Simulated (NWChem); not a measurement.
**BH2O2F (SMILES OB(O)F): MP2/6-311+G(d,p)**

Aim: the vertical ionisation energy of BH2O2F at MP2/6-311+G**, from 2 runs. 

Program for the calculation: NWChem 7.3.0.

**1. The molecule**

BH2O2F has 6 atoms, charge 0, and is taken as a singlet. As SMILES, `OB(O)F`. Geometry: relaxed at PBE0-D4/def2-TZVP. This is one conformer, not always the lowest.

Bond lengths: O1–B2 1.360 Å, B2–O3 1.352 Å, B2–F4 1.333 Å, O1–H5 0.960 Å, O3–H6 0.960 Å. Angles: O1–B2–O3 121.6°, O1–B2–F4 120.5°, O3–B2–F4 117.9°, B2–O1–H5 113.1°, B2–O3–H6 112.5°.

**2. A single-point energy at MP2/6-311+G(d,p)**

File nw.nw:

```
start nw
title "BFH2O2 energy"
memory 2200 mb
charge 0

geometry units angstrom noautosym nocenter noautoz
O       -0.477500       0.971000      -0.208400
B       -0.023800      -0.307500      -0.106500
O        0.989400      -0.635200       0.726100
F       -0.573100      -1.280600      -0.833200
H       -1.198900       1.066100      -0.834300
H        1.326000       0.122200       1.210000
end

basis spherical bse
* library 6-311+G**
end

scf
thresh 1e-08
maxiter 80
noprint "final vectors analysis"
end

mp2
freeze core 4
tight
end

task mp2 energy
```

Run with:

```
nwchem nw.nw > nw.out
```

What it wrote:

```text
[...]
  functions       =   100
[...]
  wavefunction    = RHF
[...]
         Total SCF energy =   -275.280177406289
      One-electron energy =   -608.451643159603
      Two-electron energy =    218.672904289826
 Nuclear repulsion energy =    114.498561463488
        Time for solution =     15.6s
[...]
          Total MP2 energy          -275.975934993348
[...]
```

It took 20 s on 1 thread of Intel Xeon Platinum 8375C at 2.90GHz (Ice Lake), shared host; peak memory 0.29 GiB.

**3. The doublet cation, same level**

File bfh2o2.nw:

```
start bfh2o2
memory stack 880 mb heap 220 mb global 1100 mb
charge 1

geometry units angstroms noautosym nocenter noautoz
 O     -0.477500     0.971000    -0.208400
 B     -0.023800    -0.307500    -0.106500
 O      0.989400    -0.635200     0.726100
 F     -0.573100    -1.280600    -0.833200
 H     -1.198900     1.066100    -0.834300
 H      1.326000     0.122200     1.210000
end

basis "ao basis" spherical bse
 * library 6-311+G**
end

scf
 doublet
 uhf
 thresh 1e-08
 maxiter 80
 noprint "final vectors analysis"
end

mp2
 freeze core 4
 tight
end

task mp2 energy
```

Run with:

```
nwchem bfh2o2.nw > bfh2o2.out
```

What it wrote:

```text
[...]
  functions       =   100
[...]
  wavefunction    = UHF
[...]
         Total SCF energy =   -274.845753871059
      One electron energy =   -598.580595044597
      Two electron energy =    209.236279710049
 Nuclear repulsion energy =    114.498561463488
                       Sz =      0.5000
                 Sz(Sz+1) =      0.7500
                      S^2 =      0.7625
[...]
          Total MP2 energy          -275.491350315991
[...]
```

Wall time 77 s (1 thread of Intel Xeon Platinum 8375C at 2.90GHz (Ice Lake), shared host); peak memory 0.29 GiB.

**4. What came out**

Level: MP2/6-311+G**, 4 core orbitals frozen.

| quantity | value |
| --- | --- |
| singlet BH2O2F: total energy | -275.97593 Eh |
| singlet BH2O2F: correlation energy (4 core orbitals frozen) | -695.8 mEh |
| doublet cation: total energy | -275.49135 Eh |
| doublet cation: correlation energy (4 core orbitals frozen) | -645.6 mEh |
| doublet cation: ⟨S²⟩ of the reference determinant | 0.762 |
| vertical ionisation energy (to the doublet cation) | 13.186 eV |

What this shows: The vertical ionisation energy comes to 13.19 eV (1272 kJ/mol). Mulliken charges (singlet BH2O2F) run from -0.51 on O1 to +0.45 on B2; in a basis this large or diffuse they mean little. Mulliken charges (doublet cation) run from -0.36 on O1 to +0.39 on H6; in a basis this large or diffuse they mean little.
